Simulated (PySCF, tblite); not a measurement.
# C5H10B3N: geometry, infrared bands and NMR shifts

What infrared bands and NMR shifts should C5H10B3N (`CB1C=CB(BN)C=C1`) show?

The runs use tblite 0.8.0 and PySCF 2.14.0, with density-fitted response routines of our own; the level of theory stands in each step. All values are computed, except where a source is named. Atoms are numbered from 0 throughout.

**1. The molecule as given**

19 atoms, charge 0, multiplicity 1; geometry from: force field or distance geometry start.

Bonds of the start (Å): C0–B1 1.57, B1–C2 1.59, C2–C3 1.34, C3–B4 1.58, B4–B5 1.66, B5–N6 1.52, B4–C7 1.58, C7–C8 1.35, C8–B1 1.58, C0–H9 1.11, C0–H10 1.11, C0–H11 1.11, C2–H12 1.10, C3–H13 1.09, B5–H14 1.19, N6–H15 1.04, N6–H16 1.04, C7–H17 1.09, C8–H18 1.08.

**2. Geometry optimisation with GFN2-xTB**

Job settings and geometry (Å):

```
{"job": {"kind": "relax", "xc": "GFN2-xTB", "basis": "xTB"}, "charge": 0, "multiplicity": 1}
C     -3.384600    -0.199600    -0.130600
B     -1.822600    -0.126500     0.055700
C     -1.150100     0.937800     1.025100
C      0.175400     1.081600     1.098600
B      1.145100     0.175100     0.247700
B      2.791000     0.348100     0.350400
N      3.724200    -0.521100    -0.484100
C      0.493000    -0.863600    -0.742300
C     -0.843800    -1.003400    -0.830100
H     -3.698200    -1.225500    -0.416600
H     -3.904700     0.072800     0.816800
H     -3.699100     0.511300    -0.924000
H     -1.806200     1.580700     1.631100
H      0.602400     1.815200     1.775200
H      3.243100     1.141900     1.116400
H      4.700400    -0.251200    -0.228000
H      3.576100    -0.259000    -1.477500
H      1.123200    -1.490600    -1.371800
H     -1.274400    -1.714800    -1.519500
```

Run with:

```bash
> OMP_NUM_THREADS=1 python probes_run.py task.json out
```

This one command runs all jobs of the session in turn.

The program printed:

```text
step      E/eV     max force
  0    -606.93181    3.180
  1    -607.16589    2.213
  2    -607.33090    2.040
  3    -607.42305    1.228
  4    -607.57559    1.052
  5    -607.62777    1.000
  6    -607.71812    0.903
  7    -607.75598    0.785
  8    -607.77364    0.442
  9    -607.78729    0.304
 10    -607.79476    0.289
 11    -607.80157    0.270
 12    -607.81197    0.324
 13    -607.81827    0.226
 14    -607.82213    0.207
 15    -607.82441    0.180
 16    -607.82733    0.203
 17    -607.83065    0.238
 18    -607.83348    0.197
 19    -607.83539    0.148
 20    -607.83696    0.125
 21    -607.83841    0.099
 22    -607.83962    0.079
 23    -607.84070    0.076
 24    -607.84186    0.091
 25    -607.84326    0.120
 26    -607.84462    0.103
 27    -607.84555    0.057
 28    -607.84608    0.053
 29    -607.84650    0.054
 30    -607.84696    0.057
 31    -607.84745    0.046
 32    -607.84795    0.060
 33    -607.84848    0.061
 34    -607.84906    0.057
 35    -607.84968    0.059
 36    -607.85030    0.053
 37    -607.85085    0.062
 38    -607.85128    0.053
 39    -607.85160    0.035
 40    -607.85191    0.042
 41    -607.85232    0.057
 42    -607.85285    0.062
 43    -607.85345    0.061
 44    -607.85405    0.048
 45    -607.85468    0.069
 46    -607.85545    0.083
 47    -607.85645    0.088
 48    -607.85770    0.117
 49    -607.85927    0.145
 50    -607.86128    0.164
 51    -607.86375    0.154
 52    -607.86649    0.146
 53    -607.86910    0.179
 54    -607.87083    0.244
 55    -607.87535    0.193
 56    -607.88042    0.112
 57    -607.88736    0.197
 58    -607.89147    0.246
 59    -607.89609    0.157
 60    -607.89982    0.328
 61    -607.90381    0.203
 62    -607.90762    0.212
 63    -607.91127    0.239
 64    -607.91455    0.168
 65    -607.91788    0.146
 66    -607.92616    0.244
 67    -607.92987    0.370
 68    -607.93544    0.197
 69    -607.94267    0.360
 70    -607.94580    0.354
 71    -607.95072    0.137
 72    -607.95282    0.120
 73    -607.95554    0.150
 74    -607.95882    0.137
 75    -607.96211    0.144
 76    -607.96522    0.118
 77    -607.96785    0.133
 78    -607.97028    0.126
 79    -607.97297    0.128
 80    -607.97620    0.122
 81    -607.98025    0.140
 82    -607.98473    0.140
 83    -607.98904    0.147
 84    -607.99307    0.188
 85    -607.99608    0.183
 86    -607.99802    0.214
 87    -608.00088    0.124
 88    -608.00426    0.103
 89    -608.00677    0.144
 90    -608.00909    0.133
 91    -608.01153    0.126
 92    -608.01421    0.099
 93    -608.01609    0.107
 94    -608.01731    0.101
 95    -608.01842    0.115
 96    -608.01971    0.106
 97    -608.02118    0.136
 98    -608.02262    0.118
 99    -608.02392    0.080
100    -608.02515    0.074
101    -608.02648    0.075
102    -608.02793    0.118
103    -608.02967    0.136
104    -608.03172    0.127
105    -608.03376    0.118
106    -608.03542    0.105
107    -608.03656    0.078
108    -608.03739    0.069
109    -608.03814    0.071
110    -608.03895    0.079
111    -608.03980    0.065
112    -608.04072    0.059
113    -608.04162    0.059
114    -608.04254    0.078
115    -608.04354    0.092
116    -608.04481    0.091
117    -608.04637    0.087
118    -608.04800    0.071
119    -608.04940    0.084
120    -608.05082    0.097
121    -608.05205    0.074
122    -608.05317    0.065
123    -608.05400    0.053
124    -608.05458    0.052
125    -608.05506    0.054
126    -608.05563    0.050
127    -608.05636    0.048
128    -608.05705    0.058
129    -608.05756    0.060
130    -608.05813    0.057
131    -608.05885    0.070
132    -608.05978    0.052
133    -608.06054    0.058
134    -608.06124    0.056
135    -608.06189    0.058
136    -608.06278    0.055
137    -608.06372    0.058
138    -608.06445    0.046
139    -608.06479    0.041
140    -608.06501    0.038
141    -608.06527    0.047
142    -608.06567    0.039
143    -608.06607    0.050
144    -608.06642    0.037
145    -608.06673    0.047
146    -608.06704    0.056
147    -608.06738    0.055
148    -608.06778    0.046
149    -608.06815    0.041
150    -608.06859    0.045
151    -608.06915    0.050
152    -608.06983    0.064
153    -608.07062    0.082
154    -608.07158    0.074
155    -608.07274    0.072
156    -608.07400    0.063
157    -608.07474    0.072
158    -608.07522    0.078
159    -608.07555    0.045
160    -608.07597    0.057
161    -608.07633    0.068
162    -608.07690    0.062
163    -608.07748    0.065
164    -608.07803    0.047
165    -608.07849    0.050
166    -608.07882    0.082
167    -608.07909    0.056
168    -608.07941    0.036
169    -608.07980    0.046
170    -608.07995    0.043
171    -608.08019    0.036
172    -608.08032    0.033
173    -608.08049    0.031
174    -608.08071    0.037
175    -608.08106    0.048
176    -608.08157    0.062
177    -608.08215    0.061
178    -608.08267    0.038
179    -608.08299    0.061
180    -608.08311    0.034
181    -608.08332    0.065
182    -608.08351    0.065
183    -608.08375    0.049
184    -608.08412    0.047
185    -608.08440    0.048
186    -608.08480    0.051
187    -608.08503    0.033
188    -608.08517    0.020
189    -608.08523    0.019
190    -608.08527    0.015
191    -608.08529    0.012
192    -608.08530    0.004
```

The steps of the relaxation: (not every step is listed)

```csv
step,energy from step 0 (eV),largest force (eV/Å)
0,0.0000,3.1803
1,-0.2341,2.2125
2,-0.3991,2.0404
3,-0.4912,1.2281
4,-0.6438,1.0518
5,-0.6960,1.0001
6,-0.7863,0.9035
7,-0.8242,0.7852
8,-0.8418,0.4421
25,-0.9114,0.1200
42,-0.9210,0.0625
59,-0.9643,0.1573
76,-1.0334,0.1179
93,-1.0843,0.1068
110,-1.1071,0.0791
127,-1.1245,0.0484
144,-1.1346,0.0371
161,-1.1445,0.0681
178,-1.1509,0.0380
187,-1.1532,0.0332
188,-1.1534,0.0195
189,-1.1534,0.0186
190,-1.1535,0.0153
191,-1.1535,0.0124
192,-1.1535,0.0037
```

Distances of close pairs at the start and the end, largest changes first:

```csv
bond,before (Å),after (Å),change (Å)
B5–N6,1.524,1.383,-0.141
B1–C2,1.589,1.550,-0.039
N6–H15,1.045,1.007,-0.037
B1–C8,1.585,1.549,-0.036
C3–B4,1.577,1.543,-0.034
B4–C7,1.576,1.543,-0.033
N6–H16,1.038,1.007,-0.031
C0–H10,1.115,1.089,-0.026
```

The final coordinates are the input of the step that follows.

**3. Harmonic vibrations with GFN2-xTB**

Job settings and geometry (Å):

```
{"job": {"kind": "ir", "xc": "GFN2-xTB", "basis": "xTB"}, "charge": 0, "multiplicity": 1}
C     -3.044934     0.117543    -0.588629
B     -1.570720    -0.086482    -0.052330
C     -0.931312     0.940888     0.915586
C      0.298929     0.737375     1.434129
B      1.173189    -0.324723     0.735119
B      2.720115     0.048846     0.251135
N      3.026764     0.710599    -0.923653
C      0.461430    -1.570024     0.166627
C     -0.767216    -1.374661    -0.359341
H     -3.515866    -0.799896    -0.935580
H     -3.701329     0.574118     0.150394
H     -3.025048     0.802256    -1.438278
H     -1.501952     1.801024     1.259776
H      0.689298     1.429599     2.175072
H      3.637925    -0.255697     0.929242
H      3.961678     0.939037    -1.221234
H      2.331528     1.020348    -1.582630
H      0.966992    -2.518643     0.008837
H     -1.219275    -2.182255    -0.931705
```

The program printed:

```text
mode    cm-1     km/mol
  1      31.4      0.94
  2      35.3      0.15
  3      64.2      2.77
  4      91.6      0.82
  5     147.8      1.02
  6     252.2      1.36
  7     254.9     19.93
  8     287.5      0.07
  9     331.5     11.62
 10     409.7      6.90
 11     414.7      1.83
 12     527.9     17.77
 13     530.7      0.33
 14     560.4      4.36
 15     639.6    199.61
 16     657.6     19.29
 17     695.3      0.05
 18     725.9     27.76
 19     799.5     23.48
 20     820.1     21.81
 21     843.1    118.42
 22     854.8     14.99
 23     861.8      3.96
 24     969.6      0.20
 25     979.6      1.57
 26     995.6      7.75
 27    1077.5    138.87
 28    1086.5     32.32
 29    1115.0    177.69
 30    1147.1      8.54
 31    1188.4     13.89
 32    1224.5     51.48
 33    1338.9      2.72
 34    1345.3    236.62
 35    1357.5     31.98
 36    1388.0     20.02
 37    1492.4      1.59
 38    1501.5      5.06
 39    1524.4     21.17
 40    1546.9    103.14
 41    1557.2     75.98
 42    2529.4    244.60
 43    2972.4     32.68
 44    2974.9     96.41
 45    2984.6     35.19
 46    2997.0    222.27
 47    2999.6     21.90
 48    3017.5     61.79
 49    3027.0     47.06
 50    3466.0      0.52
 51    3500.1      1.42
```

The strongest bands and the atoms that carry them (share of the mass-weighted mode):

```csv
cm⁻¹,km/mol,atoms
640,199.6,"H16 40 %, H15 33 %, N6 22 %"
843,118.4,"B1 21 %, H11 18 %"
1078,138.9,"H14 47 %, B5 18 %, N6 14 %, H16 11 %"
1115,177.7,"B1 61 %, C0 12 %"
1345,236.6,"B5 60 %, N6 23 %"
1547,103.1,"H16 34 %, H15 33 %, N6 12 %"
2529,244.6,H14 92 %
2997,222.3,"H13 43 %, H17 30 %, H12 12 %"
```

**4. Nuclear shieldings: PBE0/pcSseg-1**

Same as in step 3 but for these lines:

```diff
@@ -1,2 +1,2 @@
-{"job": {"kind": "ir", "xc": "GFN2-xTB", "basis": "xTB"}, "charge": 0, "multiplicity": 1}
+{"job": {"kind": "nmr", "xc": "PBE0", "basis": "pcSseg-1"}, "charge": 0, "multiplicity": 1}
 C     -3.044934     0.117543    -0.588629
```

Level: GIAO PBE0/pcSseg-1 NMR shielding, non-relativistic, gas phase.

The program printed:

```text
coarse grid: 15952 points
cycle   1  E = -325.2775999399  dE =  1.079e+00  |g| = 5.434e-01  |ddm| = 3.928e+00
cycle   2  E = -325.2779123854  dE = -3.124e-04  |g| = 5.698e-01  |ddm| = 1.078e+00
cycle   3  E = -325.3581959877  dE = -8.028e-02  |g| = 8.371e-02  |ddm| = 5.788e-01
cycle   4  E = -325.3595944028  dE = -1.398e-03  |g| = 4.417e-02  |ddm| = 1.104e-01
cycle   5  E = -325.3600709146  dE = -4.765e-04  |g| = 1.632e-02  |ddm| = 4.509e-02
cycle   6  E = -325.3601398996  dE = -6.898e-05  |g| = 3.214e-03  |ddm| = 1.381e-02
cycle   7  E = -325.3601422782  dE = -2.379e-06  |g| = 6.671e-04  |ddm| = 3.550e-03
final grid: 154376 points
cycle   8  E = -325.4039635213  dE = -4.111e-05  |g| = 9.441e-03  |ddm| = 3.481e-02
cycle   9  E = -325.4039580888  dE =  5.432e-06  |g| = 1.081e-02  |ddm| = 1.775e-02
cycle  10  E = -325.4039858714  dE = -2.778e-05  |g| = 1.311e-03  |ddm| = 9.491e-03
cycle  11  E = -325.4039862967  dE = -4.254e-07  |g| = 3.373e-04  |ddm| = 1.261e-03
cycle  12  E = -325.4039863198  dE = -2.308e-08  |g| = 1.530e-04  |ddm| = 3.654e-04
cycle  13  E = -325.4039863257  dE = -5.876e-09  |g| = 3.992e-05  |ddm| = 1.422e-04
cycle  14  E = -325.4039863261  dE = -4.359e-10  |g| = 1.066e-05  |ddm| = 5.535e-05
converged SCF energy = -325.4039863261

GIAO shielding tensors (ppm)
atom      isotropic    diamagn.    paramagn.     s11        s22        s33       span
  0 C      173.351     252.850     -79.498    155.346    176.403    188.303     32.957
  1 B       41.277     189.214    -147.937    -23.766     21.627    125.969    149.735
  2 C       34.518     258.209    -223.691    -67.987     10.827    160.716    228.703
  3 C        4.126     258.172    -254.047   -140.846    -15.455    168.678    309.524
  4 B       15.137     192.129    -176.992    -48.302    -21.697    115.410    163.711
  5 B       53.992     198.879    -144.886      0.220     38.004    123.753    123.534
  6 N      147.677     315.955    -168.277     45.399    171.333    226.301    180.902
  7 C        2.951     258.291    -255.340   -142.770    -16.560    168.184    310.954
  8 C       33.999     257.906    -223.907    -67.427     11.197    158.228    225.656
  9 H       30.731      30.041       0.690     27.276     29.247     35.670      8.393
 10 H       30.786      29.597       1.189     27.273     29.314     35.771      8.498
 11 H       31.168      30.141       1.027     27.539     28.925     37.042      9.503
 12 H       24.885      32.507      -7.622     21.042     25.044     28.567      7.525
 13 H       23.359      31.648      -8.289     16.679     24.988     28.411     11.732
 14 H       25.751      29.135      -3.384     23.697     25.842     27.714      4.017
 15 H       27.010      27.157      -0.147     23.132     23.565     34.332     11.200
 16 H       27.623      34.118      -6.496     23.614     26.566     32.689      9.075
 17 H       23.308      31.645      -8.337     16.572     24.972     28.381     11.809
 18 H       24.837      32.400      -7.562     21.087     24.986     28.439      7.352
```

Wall time 70 s (1 thread of Arm Neoverse N1, shared host); peak memory 0.92 GiB.

Shifts follow as δ = σ(reference) − σ, with reference shieldings (ppm) from runs at the same level and on the same kind of geometry: 1H TMS 31.72, 13C TMS 186.9, 15N NH3 267.7, 11B BF3·OEt2 100.1. The references are single molecules in the gas phase, so shifts against H2O, NH3, PH3, H3PO4 or CFCl3 are not on the usual liquid scales and can be off by tens of ppm. Atoms listed in one row are averaged.

```csv
atoms,environment,σ (ppm),δ (ppm),δ scaled to CDCl3
"C3, C7",alkene CH,3.5,183.4,177.1
"C2, C8",alkene CH,34.3,152.7,147.1
C0,methyl carbon bonded to B,173.4,13.6,11.3
"H13, H17",hydrogen on an alkene CH,23.33,8.38,8.01
"H12, H18",hydrogen on an alkene CH,24.86,6.86,6.57
H14,"hydrogen on a boron bonded to B, N",25.75,5.97,–
"H15, H16",hydrogen on a nitrogen bonded to B,27.32,4.40,–
"H9, H10, H11",hydrogen on a methyl carbon bonded to B,30.89,0.82,0.88
B4,"boron bonded to 2 C, B, in a 6-membered ring",15.1,84.9,–
B1,"boron bonded to 3 C, in a 6-membered ring",41.3,58.8,–
B5,"boron bonded to B, N, H",54.0,46.1,–
N6,"nitrogen bonded to B, 2 H",147.7,120.1,–
```

The scaled column applies a straight-line fit of computed shieldings to shifts measured in CDCl3 (root-mean-square error 0.16 ppm for H, 1.9 ppm for C).

Charges from the same density, by scheme (e):

```csv
atoms,Mulliken,IAO,Hirshfeld,ESP fit
C0,-0.52,-0.57,-0.20,-0.78
B1,0.53,0.25,0.17,0.72
"C2, C8",-0.36,-0.25,-0.11,-0.45
"C3, C7",-0.25,-0.20,-0.09,-0.14
B4,0.34,0.14,0.12,0.16
B5,0.12,0.00,0.07,0.23
N6,-0.44,-0.50,-0.22,-0.86
```

Mayer bond orders: C0–B1 1.05, B1–C2 0.98, C2–C3 1.82, C3–B4 0.99, B4–B5 0.97, B5–N6 1.41, B4–C7 0.99, C7–C8 1.82, C8–B1 0.98.

Ring of atoms B1, C2, C3, B4, C7, C8: NICS(0) 6.7, NICS(1) 0.9, NICS(1)zz 9.2 ppm (means of both faces).

**5. What came out**

| quantity | value |
| --- | --- |
| strongest single infrared mode (GFN2-xTB) | 2529 cm⁻¹, 245 km/mol |
| zero-point energy (GFN2-xTB) | 91.7 kcal/mol |
| 13C shifts against TMS (PBE0/pcSseg-1, means over atoms taken as alike) | 183.4, 152.7, 13.6 ppm |
| 1H shifts against TMS (PBE0/pcSseg-1, means over atoms taken as alike) | 8.38, 6.86, 5.97, 4.40, 0.82 ppm |
| 11B shifts against BF3·OEt2 (PBE0/pcSseg-1) | 84.9, 58.8, 46.1 ppm |
| 15N shifts against NH3 (PBE0/pcSseg-1) | 120.1 ppm |

**Reading.** Relaxing lowered the energy by 1.153 eV in 192 steps; the close pair that moved most is B5–N6, from 1.524 to 1.383 Å. All 51 modes are real, so the xTB geometry is a minimum. The strongest single mode, at 2529 cm⁻¹, moves mainly H14. Unscaled tight-binding wavenumbers are off by several per cent, some by more. Its intensities can rank the bands wrongly. At PBE0/pcSseg-1: The widest tensor belongs to C3, C7: span 310 ppm, with a paramagnetic part of -255 ppm.
